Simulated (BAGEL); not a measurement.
# TiNH2Cl3 (SMILES [NH2][Ti]([Cl])([Cl])[Cl]): a chain of runs

Aim: the energy (HF/cc-pVDZ), then the energy (NEVPT2(2,2)/cc-pVDZ) of TiNH2Cl3. 

The results are computed with BAGEL 1.2.2.

**1. The system as given**

TiNH2Cl3: 7 atoms, total charge 0, spin state singlet. As SMILES, `[NH2][Ti]([Cl])([Cl])[Cl]`. One bond was lengthened or shortened from a relaxed shape.

Bond lengths: N1–Ti2 1.838 Å, Ti2–Cl3 2.181 Å, Ti2–Cl4 2.192 Å, Ti2–Cl5 2.181 Å, N1–H6 1.012 Å, N1–H7 0.860 Å. Angles: N1–Ti2–Cl3 107.1°, N1–Ti2–Cl4 109.3°, N1–Ti2–Cl5 107.2°, Cl3–Ti2–Cl4 109.6°, Cl3–Ti2–Cl5 114.1°, Cl4–Ti2–Cl5 109.4°, Ti2–N1–H6 124.2°, Ti2–N1–H7 124.2°, H6–N1–H7 111.5°.

**2. The energy at HF/cc-pVDZ (density fitting with svp-jkfit) (run 1)**

job.json

```json
{ "bagel" : [

{
  "title" : "molecule",
  "basis" : "cc-pvdz.json",
  "df_basis" : "svp-jkfit",
  "angstrom" : false,
  "geometry" : [
    { "atom" : "N", "xyz" : [ -1.33074325,  0.78987906,  1.79333120 ] },
    { "atom" : "Ti", "xyz" : [  0.73359357, -0.63289574, -0.61077838 ] },
    { "atom" : "Cl", "xyz" : [  3.58046598, -2.84160763,  1.39006364 ] },
    { "atom" : "Cl", "xyz" : [ -1.51026723, -3.12997984, -3.03661981 ] },
    { "atom" : "Cl", "xyz" : [  2.27617701,  2.45113730, -2.86975699 ] },
    { "atom" : "H", "xyz" : [ -2.32058179,  2.40578387,  1.54029687 ] },
    { "atom" : "H", "xyz" : [ -1.62837700,  0.13020213,  3.24825024 ] }
  ]
},
{
  "title" : "hf"
},
{
  "title" : "print",
  "file" : "orbitals.molden",
  "orbitals" : true
}

]}
```

The basis set cc-pVDZ is read from a file made from the Basis Set Exchange's data (not shown).

The run is started by

```
$ BAGEL_NUM_THREADS=1 BAGEL job.json > job.out
```

Log:

```text
* using 1 threads per process

  ===============================================================
  ===============================================================

  *** Geometry ***

  { "atom" : "N", "xyz" : [     -1.330743,      0.789879,      1.793331 ] },
  { "atom" : "Ti", "xyz" : [      0.733594,     -0.632896,     -0.610778 ] },
  { "atom" : "Cl", "xyz" : [      3.580466,     -2.841608,      1.390064 ] },
  { "atom" : "Cl", "xyz" : [     -1.510267,     -3.129980,     -3.036620 ] },
  { "atom" : "Cl", "xyz" : [      2.276177,      2.451137,     -2.869757 ] },
  { "atom" : "H", "xyz" : [     -2.320582,      2.405784,      1.540297 ] },
  { "atom" : "H", "xyz" : [     -1.628377,      0.130202,      3.248250 ] },

  Number of auxiliary basis functions:      761

  Since a DF basis is specified, we compute 2- and 3-index integrals:
    o Being stored without compression. Storage requirement is 0.089 GB

  Number of basis functions:      121
  Number of electrons      :       82

    * METHOD: MOLECULE                             0.91

  *** RHF ***

  === Nuclear Repulsion ===
   533.6921708420

      * DIIS with orbital gradients will be used.

  === RHF iteration (cc-pvdz.json) ===
      0      -2282.28254475          0.01702395           0.34
      1      -2281.31714725          0.04485000           0.33
      2      -2282.72282862          0.00437360           0.34
      3      -2282.74127442          0.00116913           0.34
      4      -2282.74307295          0.00041931           0.34
      5      -2282.74337493          0.00009582           0.34
      6      -2282.74341665          0.00004740           0.34
      7      -2282.74342655          0.00002317           0.34
      8      -2282.74342928          0.00000701           0.34
      9      -2282.74342951          0.00000286           0.34
     10      -2282.74342956          0.00000175           0.34
     11      -2282.74342957          0.00000073           0.34
     12      -2282.74342957          0.00000030           0.34
     13      -2282.74342957          0.00000015           0.34
     14      -2282.74342957          0.00000007           0.34
     15      -2282.74342957          0.00000003           0.34
     16      -2282.74342957          0.00000001           0.34
     17      -2282.74342957          0.00000001           0.33
    * SCF iteration converged.

    * Permanent dipole moment:
           (    0.670090,    -0.571840,    -0.843769) a.u.

    * METHOD: HF                                   6.66

    * METHOD: PRINT                                0.04

  ===============================================================
```

Run time: 7.8 s. Hardware: 1 thread of Arm Neoverse V1, shared host; peak memory 0.31 GiB.

**3. A single-point energy at NEVPT2(2,2)/cc-pVDZ (density fitting with svp-jkfit) (run 2)**

job.json

```json
{ "bagel": [

{
  "title": "molecule",
  "basis": "cc-pvdz.json",
  "df_basis": "svp-jkfit",
  "angstrom": false,
  "geometry": [
    { "atom": "N", "xyz": [ -1.33074325,  0.78987906,  1.79333120 ] },
    { "atom": "Ti", "xyz": [  0.73359357, -0.63289574, -0.61077838 ] },
    { "atom": "Cl", "xyz": [  3.58046598, -2.84160763,  1.39006364 ] },
    { "atom": "Cl", "xyz": [ -1.51026723, -3.12997984, -3.03661981 ] },
    { "atom": "Cl", "xyz": [  2.27617701,  2.45113730, -2.86975699 ] },
    { "atom": "H", "xyz": [ -2.32058179,  2.40578387,  1.54029687 ] },
    { "atom": "H", "xyz": [ -1.62837700,  0.13020213,  3.24825024 ] }
  ]
},
{ "title": "hf" },
{ "title": "nevpt2", "nstate": 1, "nact": 2, "nclosed": 40, "active": [26, 58], "maxiter": 200, "natocc": true, "ncore": 21 },
{ "title": "print", "file": "orbitals.molden", "orbitals": true }

]}
```

The basis set cc-pVDZ is read from a file made from the Basis Set Exchange's data (not shown).

The run is started by

```
$ BAGEL_NUM_THREADS=1 BAGEL job.json > job.out
```

Log:

```text
* using 1 threads per process

  ===============================================================
  ===============================================================

  *** Geometry ***

  { "atom" : "N", "xyz" : [     -1.330743,      0.789879,      1.793331 ] },
  { "atom" : "Ti", "xyz" : [      0.733594,     -0.632896,     -0.610778 ] },
  { "atom" : "Cl", "xyz" : [      3.580466,     -2.841608,      1.390064 ] },
  { "atom" : "Cl", "xyz" : [     -1.510267,     -3.129980,     -3.036620 ] },
  { "atom" : "Cl", "xyz" : [      2.276177,      2.451137,     -2.869757 ] },
  { "atom" : "H", "xyz" : [     -2.320582,      2.405784,      1.540297 ] },
  { "atom" : "H", "xyz" : [     -1.628377,      0.130202,      3.248250 ] },

  Number of auxiliary basis functions:      761

  Since a DF basis is specified, we compute 2- and 3-index integrals:
    o Being stored without compression. Storage requirement is 0.089 GB

  Number of basis functions:      121
  Number of electrons      :       82

    * METHOD: MOLECULE                             0.91

  *** RHF ***

  === Nuclear Repulsion ===
   533.6921708420

      * DIIS with orbital gradients will be used.

  === RHF iteration (cc-pvdz.json) ===
      0      -2282.28254475          0.01702395           0.35
      1      -2281.31714725          0.04485000           0.35
      2      -2282.72282862          0.00437360           0.35
      3      -2282.74127442          0.00116913           0.35
      4      -2282.74307295          0.00041931           0.35
      5      -2282.74337493          0.00009582           0.35
      6      -2282.74341665          0.00004740           0.35
      7      -2282.74342655          0.00002317           0.34
      8      -2282.74342928          0.00000701           0.35
      9      -2282.74342951          0.00000286           0.35
     10      -2282.74342956          0.00000175           0.35
     11      -2282.74342957          0.00000073           0.35
     12      -2282.74342957          0.00000030           0.35
     13      -2282.74342957          0.00000015           0.35
     14      -2282.74342957          0.00000007           0.35
     15      -2282.74342957          0.00000003           0.35
     16      -2282.74342957          0.00000001           0.35
     17      -2282.74342957          0.00000001           0.35
    * SCF iteration converged.

    * Permanent dipole moment:
           (    0.670090,    -0.571840,    -0.843769) a.u.

    * METHOD: HF                                   6.88

    * freezing 21 orbitals
  ---------------------------
      CASSCF calculation
  ---------------------------

    ==== Active orbitals : =====
         Orbital 26
         Orbital 58
    ============================

    * nstate   :      1
    * nclosed  :     40
    * nact     :      2
    * nvirt    :     79
  === CASSCF iteration (cc-pvdz.json) ===

    * Using the second-order algorithm

      0  0     -2282.74350828     1.52e-05      0.07

      1  0     -2282.74497304     1.79e-04      1.33

      2  0     -2282.75464238     3.64e-04      1.45

      3  0     -2282.75613115     1.02e-04      2.11

      4  0     -2282.75619152     3.07e-05      1.98

      5  0     -2282.75619295     9.84e-06      1.96

      6  0     -2282.75619300     2.94e-06      1.96

      7  0     -2282.75619301     8.45e-07      2.02

      8  0     -2282.75619301     2.38e-07      2.00

      9  0     -2282.75619301     6.67e-08      1.85

     10  0     -2282.75619301     1.86e-08      1.63

     11  0     -2282.75619301     5.16e-09      1.53

    * Second-order optimization converged. *

     guess   0:   closed 1.                   open ..

  === FCI iteration ===

      0  0     -2282.74332841     9.33e-02      0.00
      1  0     -2282.75618973     1.11e-03      0.00
      2  0 *   -2282.75619301     1.96e-16      0.00

     * ci vector, state   0, <S^2> = 0.0000
       2.     0.9976316489
       .2    -0.0687829418

  === DF-NEVPT2 calculation ===

    * 3-index integral transformation done
    * assembly done

      NEVPT2 correlation energy:   -0.9131587332      0.58

          (+0)     -0.8432409484
          (+0)'    -0.0244796192
          (+1)     -0.0030154103
          (+1)'    -0.0000000000
          (+2)     -0.0002027875
          (-1)     -0.0335267355
          (-1)'     0.0000000000
          (-2)     -0.0086932323

      NEVPT2 total energy:       -2283.6693517391

    * METHOD: NEVPT2                              21.73

    * METHOD: PRINT                                0.04

  ===============================================================
```

Wall time 30 s (1 thread of Arm Neoverse V1, shared host); peak memory 0.33 GiB.

**4. Summary of results**

```
                                quantity           value
         run 1, HF/cc-pVDZ: total energy  -2282.74343 Eh
        run 1, HF/cc-pVDZ: dipole moment          3.10 D
          run 1, HF/cc-pVDZ: HOMO energy       -11.88 eV
          run 1, HF/cc-pVDZ: LUMO energy         0.71 eV
        run 1, HF/cc-pVDZ: HOMO–LUMO gap        12.59 eV
run 2, NEVPT2(2,2)/cc-pVDZ: total energy  -2283.66935 Eh
```
